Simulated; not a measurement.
# A spherical quantum dot from 8 to 12 electrons

Which level does each new electron take in a parabolic well with ω = 2.59 hartree*, and at which counts is the dot hardest to charge further? Each count tries a few candidate levels and keeps the lowest.

Method: non-relativistic spin-polarised Kohn-Sham, LDA (Slater exchange, Perdew-Wang correlation), spherically averaged shells; computed with a radial solver, version 2.

## 1. The system

* well: a parabolic well with ω = 2.59 hartree*
* functional: LDA (Slater exchange, Perdew-Wang correlation)
* levels: named by radial order: 1s, 1p, 1d, 2s, 1f and so on
* units: effective atomic units, hartree* and bohr*
* configuration carried in: 1s2 1p(up 3, down 2) (N = 7, energy 59.005893)

The runs follow, count by count.

## 2. 8 electrons

Next run: add 1p down. Settings of this run:

```ini
kind = parabolic
xc = PW
omega = 2.59  # hartree
z = 0  # e
electrons = 8
background = 0  # e
configuration = 1s2 1p6
```

Launch:

```bash
$ python run_model.py task.json out
```

task.json names the series; the program runs every candidate in turn, and a move starts from the lowest state found so far. In the records, mag is the spin moment and err the last SCF error; their hartree and bohr are effective units.

The program writes no log. Results of the run, from its result record (rounded, main fields):

```text
status: converged
energy_total [hartree]: 71.406954
energy_kinetic [hartree]: 18.19721
energy_external [hartree]: 29.98029
energy_hartree [hartree]: 28.71282
energy_xc [hartree]: -5.483358
energy_background [hartree]: 0.0
orbitals [level, occupation, hartree, mean radius in bohr]:
  - ["1s up", 1, 10.88, 0.823505]
  - ["1p up", 3, 12.774, 1.05768]
  - ["1s down", 1, 10.88, 0.823505]
  - ["1p down", 3, 12.774, 1.05768]
r2_mean [bohr^2]: 1.117317
mag [bohr magneton]: 0
err: 4.8e-11
alpha [bohr^3]: 1.192568
```

Next run: add 1d up. Changed: configuration = 1s2 1p(up 3, down 2) 1d(up 1, down 0).

Result:

```text
status: converged
energy_total [hartree]: 73.3969698
energy_kinetic [hartree]: 19.54899
energy_external [hartree]: 31.09062
energy_hartree [hartree]: 28.19869
energy_xc [hartree]: -5.441338
energy_background [hartree]: 0.0
orbitals [level, occupation, hartree, mean radius in bohr]:
  - ["1s up", 1, 10.7577, 0.8197]
  - ["1p up", 3, 12.6691, 1.05364]
  - ["1d up", 1, 14.7204, 1.2318]
  - ["1s down", 1, 10.8517, 0.816397]
  - ["1p down", 2, 12.7768, 1.0537]
r2_mean [bohr^2]: 1.158697
mag [bohr magneton]: 2
err: 9.5e-11
```

Next run: add 1d down. Changed: configuration = 1s2 1p(up 3, down 2) 1d(up 0, down 1).

Result:

```text
status: converged
energy_total [hartree]: 73.4470387
energy_kinetic [hartree]: 19.53804
energy_external [hartree]: 31.10606
energy_hartree [hartree]: 28.19303
energy_xc [hartree]: -5.390092
energy_background [hartree]: 0.0
orbitals [level, occupation, hartree, mean radius in bohr]:
  - ["1s up", 1, 10.7901, 0.81672]
  - ["1p up", 3, 12.7146, 1.05211]
  - ["1s down", 1, 10.8117, 0.819881]
  - ["1p down", 2, 12.7215, 1.05544]
  - ["1d down", 1, 14.7658, 1.23411]
r2_mean [bohr^2]: 1.159272
mag [bohr magneton]: 0
err: 1.5e-10
```

| candidate | configuration | above the lowest (hartree*) |
| --- | --- | --- |
| add 1p down | 1s2 1p6 | lowest |
| add 1d up | 1s2 1p(up 3, down 2) 1d(up 1, down 0) | 1.99 |
| add 1d down | 1s2 1p(up 3, down 2) 1d(up 0, down 1) | 2.04 |

Lowest: 1s2 1p6.

From the same record, its empty bound levels (hartree) and its density (bohr, e/bohr³):

```text
empty: [["1d up", 14.81], ["2s up", 15.054], ["1f up", 16.955], ["1d down", 14.81], ["2s down", 15.054], ["1f down", 16.955]]
r: [0.04228, 0.1485, 0.2548, 0.361, 0.4673, 0.5735, 0.6798, 0.786, 0.8922, 0.9985, 1.105, 1.211, 1.317, 1.423, 1.53, 1.636, 1.742, 1.848, 1.955, 2.061]
n: [0.8598, 0.9021, 0.9783, 1.064, 1.131, 1.155, 1.121, 1.028, 0.8887, 0.7217, 0.5495, 0.3926, 0.2625, 0.1643, 0.0956, 0.05228, 0.02675, 0.0128, 0.005687, 0.002384]
```

## 3. 9 electrons

Next run: add 1d up. Settings of this run:

```ini
kind = parabolic
xc = PW
omega = 2.59  # hartree
z = 0  # e
electrons = 9
background = 0  # e
configuration = 1s2 1p6 1d(up 1, down 0)
```

The program writes no log. Results of the run, from its result record (rounded, main fields):

```text
status: converged
energy_total [hartree]: 86.5412232
energy_kinetic [hartree]: 21.53926
energy_external [hartree]: 36.15277
energy_hartree [hartree]: 35.05814
energy_xc [hartree]: -6.208947
energy_background [hartree]: 0.0
orbitals [level, occupation, hartree, mean radius in bohr]:
  - ["1s up", 1, 11.6157, 0.833266]
  - ["1p up", 3, 13.4659, 1.06911]
  - ["1d up", 1, 15.4591, 1.24724]
  - ["1s down", 1, 11.6486, 0.830245]
  - ["1p down", 3, 13.5115, 1.06759]
r2_mean [bohr^2]: 1.197649
mag [bohr magneton]: 1
err: 3.3e-10
```

Next run: add 2s up. Changed: configuration = 1s2 1p6 2s(up 1, down 0).

Result:

```text
status: converged
energy_total [hartree]: 86.7928525
energy_kinetic [hartree]: 21.51511
energy_external [hartree]: 36.22781
energy_hartree [hartree]: 35.24732
energy_xc [hartree]: -6.197379
energy_background [hartree]: 0.0
orbitals [level, occupation, hartree, mean radius in bohr]:
  - ["1s up", 1, 11.6557, 0.83838]
  - ["1p up", 3, 13.4843, 1.07328]
  - ["2s up", 1, 15.7227, 1.13101]
  - ["1s down", 1, 11.714, 0.844809]
  - ["1p down", 3, 13.5181, 1.07305]
r2_mean [bohr^2]: 1.200135
mag [bohr magneton]: 1
err: 3.5e-10
```

Next run: move 1d up to 2s up: the same state as a run above.

| candidate | configuration | above the lowest (hartree*) |
| --- | --- | --- |
| add 1d up | 1s2 1p6 1d(up 1, down 0) | lowest |
| add 2s up | 1s2 1p6 2s(up 1, down 0) | 0.252 |
| move 1d up to 2s up | 1s2 1p6 2s(up 1, down 0) | 0.252 |

The series goes on from 1s2 1p6 1d(up 1, down 0).

## 4. Electron number 10

Next run: add 1d up. Settings of this run:

```ini
kind = parabolic
xc = PW
omega = 2.59  # hartree
z = 0  # e
electrons = 10
background = 0  # e
configuration = 1s2 1p6 1d(up 2, down 0)
```

The program writes no log. Results of the run, from its result record (rounded, main fields):

```text
status: converged
energy_total [hartree]: 102.325505
energy_kinetic [hartree]: 24.77744
energy_external [hartree]: 42.50654
energy_hartree [hartree]: 42.01947
energy_xc [hartree]: -6.977944
energy_background [hartree]: 0.0
orbitals [level, occupation, hartree, mean radius in bohr]:
  - ["1s up", 1, 12.3452, 0.842429]
  - ["1p up", 3, 14.1556, 1.07995]
  - ["1d up", 2, 16.1094, 1.2584]
  - ["1s down", 1, 12.407, 0.836855]
  - ["1p down", 3, 14.24, 1.07736]
r2_mean [bohr^2]: 1.26732
mag [bohr magneton]: 2
err: 7.3e-10
```

Next run: add 1d down. Changed: configuration = 1s2 1p6 1d(up 1, down 1).

Result:

```text
status: converged
energy_total [hartree]: 102.371628
energy_kinetic [hartree]: 24.76806
energy_external [hartree]: 42.5211
energy_hartree [hartree]: 42.01287
energy_xc [hartree]: -6.930407
energy_background [hartree]: 0.0
orbitals [level, occupation, hartree, mean radius in bohr]:
  - ["1s up", 1, 12.3735, 0.839863]
  - ["1p up", 3, 14.1942, 1.07885]
  - ["1d up", 1, 16.1515, 1.25848]
  - ["1s down", 1, 12.3735, 0.839863]
  - ["1p down", 3, 14.1942, 1.07885]
  - ["1d down", 1, 16.1515, 1.25848]
r2_mean [bohr^2]: 1.267754
mag [bohr magneton]: 0
err: 1.4e-10
```

Next run: add 2s up. Changed: configuration = 1s2 1p6 1d(up 1, down 0) 2s(up 1, down 0).

Result:

```text
status: converged
energy_total [hartree]: 102.579731
energy_kinetic [hartree]: 24.75397
energy_external [hartree]: 42.58292
energy_hartree [hartree]: 42.19524
energy_xc [hartree]: -6.952407
energy_background [hartree]: 0.0
orbitals [level, occupation, hartree, mean radius in bohr]:
  - ["1s up", 1, 12.3833, 0.847801]
  - ["1p up", 3, 14.1717, 1.08406]
  - ["1d up", 1, 16.1112, 1.26122]
  - ["2s up", 1, 16.3751, 1.13795]
  - ["1s down", 1, 12.4721, 0.851784]
  - ["1p down", 3, 14.2464, 1.08291]
r2_mean [bohr^2]: 1.269597
mag [bohr magneton]: 2
err: 4.5e-10
```

Next run: move 1d up to 1d down: the same state as a run above.

Next run: move 1d up to 2s up: the same state as a run above.

| candidate | configuration | above the lowest (hartree*) |
| --- | --- | --- |
| add 1d up | 1s2 1p6 1d(up 2, down 0) | lowest |
| add 1d down | 1s2 1p6 1d(up 1, down 1) | 0.0461 |
| add 2s up | 1s2 1p6 1d(up 1, down 0) 2s(up 1, down 0) | 0.254 |
| move 1d up to 1d down | 1s2 1p6 1d(up 1, down 1) | 0.0461 |
| move 1d up to 2s up | 1s2 1p6 1d(up 1, down 0) 2s(up 1, down 0) | 0.254 |

Kept: 1s2 1p6 1d(up 2, down 0).

## 5. Electron number 11

Next run: add 1d up. Settings of this run:

```ini
kind = parabolic
xc = PW
omega = 2.59  # hartree
z = 0  # e
electrons = 11
background = 0  # e
configuration = 1s2 1p6 1d(up 3, down 0)
```

The program writes no log. Results of the run, from its result record (rounded, main fields):

```text
status: converged
energy_total [hartree]: 118.759369
energy_kinetic [hartree]: 27.91589
energy_external [hartree]: 49.0431
energy_hartree [hartree]: 49.58238
energy_xc [hartree]: -7.782007
energy_background [hartree]: 0.0
orbitals [level, occupation, hartree, mean radius in bohr]:
  - ["1s up", 1, 13.0676, 0.851166]
  - ["1p up", 3, 14.8412, 1.09042]
  - ["1d up", 3, 16.7579, 1.26929]
  - ["1s down", 1, 13.1553, 0.843336]
  - ["1p down", 3, 14.9596, 1.08701]
r2_mean [bohr^2]: 1.329278
mag [bohr magneton]: 3
err: 1.6e-10
```

Next run: add 1d down. Changed: configuration = 1s2 1p6 1d(up 2, down 1).

Result:

```text
status: converged
energy_total [hartree]: 118.844642
energy_kinetic [hartree]: 27.89893
energy_external [hartree]: 49.07003
energy_hartree [hartree]: 49.56988
energy_xc [hartree]: -7.694208
energy_background [hartree]: 0.0
orbitals [level, occupation, hartree, mean radius in bohr]:
  - ["1s up", 1, 13.0925, 0.848887]
  - ["1p up", 3, 14.8749, 1.08954]
  - ["1d up", 2, 16.7944, 1.26947]
  - ["1s down", 1, 13.1214, 0.846348]
  - ["1p down", 3, 14.9138, 1.08848]
  - ["1d down", 1, 16.8366, 1.26958]
r2_mean [bohr^2]: 1.330008
mag [bohr magneton]: 1
err: 1.3e-09
```

Next run: add 2s up. Changed: configuration = 1s2 1p6 1d(up 2, down 0) 2s(up 1, down 0).

Result:

```text
status: converged
energy_total [hartree]: 119.014808
energy_kinetic [hartree]: 27.89355
energy_external [hartree]: 49.12044
energy_hartree [hartree]: 49.74488
energy_xc [hartree]: -7.744075
energy_background [hartree]: 0.0
orbitals [level, occupation, hartree, mean radius in bohr]:
  - ["1s up", 1, 13.1041, 0.856773]
  - ["1p up", 3, 14.8555, 1.0945]
  - ["1d up", 2, 16.7586, 1.27191]
  - ["2s up", 1, 17.0245, 1.14497]
  - ["1s down", 1, 13.22, 0.858623]
  - ["1p down", 3, 14.9657, 1.09265]
r2_mean [bohr^2]: 1.331374
mag [bohr magneton]: 3
err: 5.9e-10
```

Next run: move 1d up to 1d down: the same state as a run above.

Next run: move 1d up to 2s up: the same state as a run above.

| candidate | configuration | above the lowest (hartree*) |
| --- | --- | --- |
| add 1d up | 1s2 1p6 1d(up 3, down 0) | lowest |
| add 1d down | 1s2 1p6 1d(up 2, down 1) | 0.0853 |
| add 2s up | 1s2 1p6 1d(up 2, down 0) 2s(up 1, down 0) | 0.255 |
| move 1d up to 1d down | 1s2 1p6 1d(up 2, down 1) | 0.0853 |
| move 1d up to 2s up | 1s2 1p6 1d(up 2, down 0) 2s(up 1, down 0) | 0.255 |

Lowest: 1s2 1p6 1d(up 3, down 0).

## 6. 12 electrons

Next run: add 1d up. Settings of this run:

```ini
kind = parabolic
xc = PW
omega = 2.59  # hartree
z = 0  # e
electrons = 12
background = 0  # e
configuration = 1s2 1p6 1d(up 4, down 0)
```

The program writes no log. Results of the run, from its result record (rounded, main fields):

```text
status: converged
energy_total [hartree]: 135.84032
energy_kinetic [hartree]: 30.95893
energy_external [hartree]: 55.76317
energy_hartree [hartree]: 57.73352
energy_xc [hartree]: -8.615306
energy_background [hartree]: 0.0
orbitals [level, occupation, hartree, mean radius in bohr]:
  - ["1s up", 1, 13.7825, 0.859569]
  - ["1p up", 3, 15.5217, 1.10061]
  - ["1d up", 4, 17.4034, 1.27998]
  - ["1s down", 1, 13.8935, 0.849692]
  - ["1p down", 3, 15.6703, 1.09655]
r2_mean [bohr^2]: 1.385469
mag [bohr magneton]: 4
err: 2.5e-10
```

Next run: add 1d down. Changed: configuration = 1s2 1p6 1d(up 3, down 1).

Result:

```text
status: converged
energy_total [hartree]: 135.959779
energy_kinetic [hartree]: 30.9357
energy_external [hartree]: 55.80096
energy_hartree [hartree]: 57.71551
energy_xc [hartree]: -8.492394
energy_background [hartree]: 0.0
orbitals [level, occupation, hartree, mean radius in bohr]:
  - ["1s up", 1, 13.8047, 0.857493]
  - ["1p up", 3, 15.5516, 1.09988]
  - ["1d up", 3, 17.4355, 1.28021]
  - ["1s down", 1, 13.8595, 0.852709]
  - ["1p down", 3, 15.6246, 1.09799]
  - ["1d down", 1, 17.5142, 1.28057]
r2_mean [bohr^2]: 1.386408
mag [bohr magneton]: 2
err: 1.7e-10
```

Next run: add 2s up. Changed: configuration = 1s2 1p6 1d(up 3, down 0) 2s(up 1, down 0).

Result:

```text
status: converged
energy_total [hartree]: 136.095861
energy_kinetic [hartree]: 30.93803
energy_external [hartree]: 55.84118
energy_hartree [hartree]: 57.88293
energy_xc [hartree]: -8.566281
energy_background [hartree]: 0.0
orbitals [level, occupation, hartree, mean radius in bohr]:
  - ["1s up", 1, 13.8176, 0.865395]
  - ["1p up", 3, 15.5345, 1.10467]
  - ["1d up", 3, 17.403, 1.28244]
  - ["2s up", 1, 17.6696, 1.15205]
  - ["1s down", 1, 13.958, 0.86533]
  - ["1p down", 3, 15.6763, 1.10228]
r2_mean [bohr^2]: 1.387407
mag [bohr magneton]: 4
err: 7.6e-10
```

Next run: move 1d up to 1d down: the same state as a run above.

Next run: move 1d up to 2s up: the same state as a run above.

| candidate | configuration | above the lowest (hartree*) |
| --- | --- | --- |
| add 1d up | 1s2 1p6 1d(up 4, down 0) | lowest |
| add 1d down | 1s2 1p6 1d(up 3, down 1) | 0.119 |
| add 2s up | 1s2 1p6 1d(up 3, down 0) 2s(up 1, down 0) | 0.256 |
| move 1d up to 1d down | 1s2 1p6 1d(up 3, down 1) | 0.119 |
| move 1d up to 2s up | 1s2 1p6 1d(up 3, down 0) 2s(up 1, down 0) | 0.256 |

Kept: 1s2 1p6 1d(up 4, down 0).

From the same record, its empty bound levels (hartree) and its density (bohr, e/bohr³):

```text
empty: [["2s up", 17.651], ["1f up", 19.403], ["2p up", 19.753], ["1d down", 17.564], ["2s down", 17.763], ["1f down", 19.562], ["2p down", 19.861]]
r: [0.04708, 0.1654, 0.2837, 0.402, 0.5203, 0.6386, 0.7569, 0.8752, 0.9936, 1.112, 1.23, 1.348, 1.467, 1.585, 1.703, 1.822, 1.94, 2.058, 2.177, 2.295]
n: [0.7788, 0.8217, 0.9031, 1.004, 1.098, 1.161, 1.168, 1.111, 0.9901, 0.8233, 0.6364, 0.4553, 0.2994, 0.1819, 0.1016, 0.05182, 0.02443, 0.01058, 0.004176, 0.001528]
```

## 7. Collected

| N | configuration | unpaired | chemical potential (hartree*) | addition energy (hartree*) | rms radius (bohr*) |
| --- | --- | --- | --- | --- | --- |
| 8 | 1s2 1p6 | 0 | 12.40 | 2.73 | 1.06 |
| 9 | 1s2 1p6 1d(up 1, down 0) | 1 | 15.13 | 0.650 | 1.09 |
| 10 | 1s2 1p6 1d(up 2, down 0) | 2 | 15.78 | 0.650 | 1.13 |
| 11 | 1s2 1p6 1d(up 3, down 0) | 3 | 16.43 | 0.647 | 1.15 |
| 12 | 1s2 1p6 1d(up 4, down 0) | 4 | 17.08 | - | 1.18 |

Chemical potential E(N) - E(N-1); addition energy E(N+1) + E(N-1) - 2E(N).

Density of N = 12:

r (bohr*), 1000 × density and a bar:
```
     0.05     778.77 ####################
     0.22     858.57 ######################
     0.40    1003.70 ##########################
     0.58    1135.10 #############################
     0.76    1168.40 ##############################
     0.93    1057.50 ###########################
     1.11     823.34 #####################
     1.29     543.61 ##############
     1.47     299.40 ########
     1.64     137.37 ####
     1.82      51.82 #
     2.00      16.24 
     2.18       4.18 
     2.35       0.90
```

## 8. What came out

| quantity | value |
| --- | --- |
| closed shells at N | 8 |
| largest addition energy | 2.73 hartree* at N = 8 (of N = 8 to 11) |
| most unpaired electrons | 4 at N = 12 |
| polarisability at N = 8 | 1.193 bohr*³ |
| configuration at N = 12 | 1s2 1p6 1d(up 4, down 0) |

What this shows: Shells close at N = 8, and the second difference peaks there. Among the lowest states kept at each count, up to 4 electrons are unpaired (N = 12), since exchange favours parallel spins. In a parabolic well without a central charge the polarisability is N/ω² whatever the interaction, here 1.193. Spherical averaging forbids deformation, and the greedy search can miss a lower configuration.
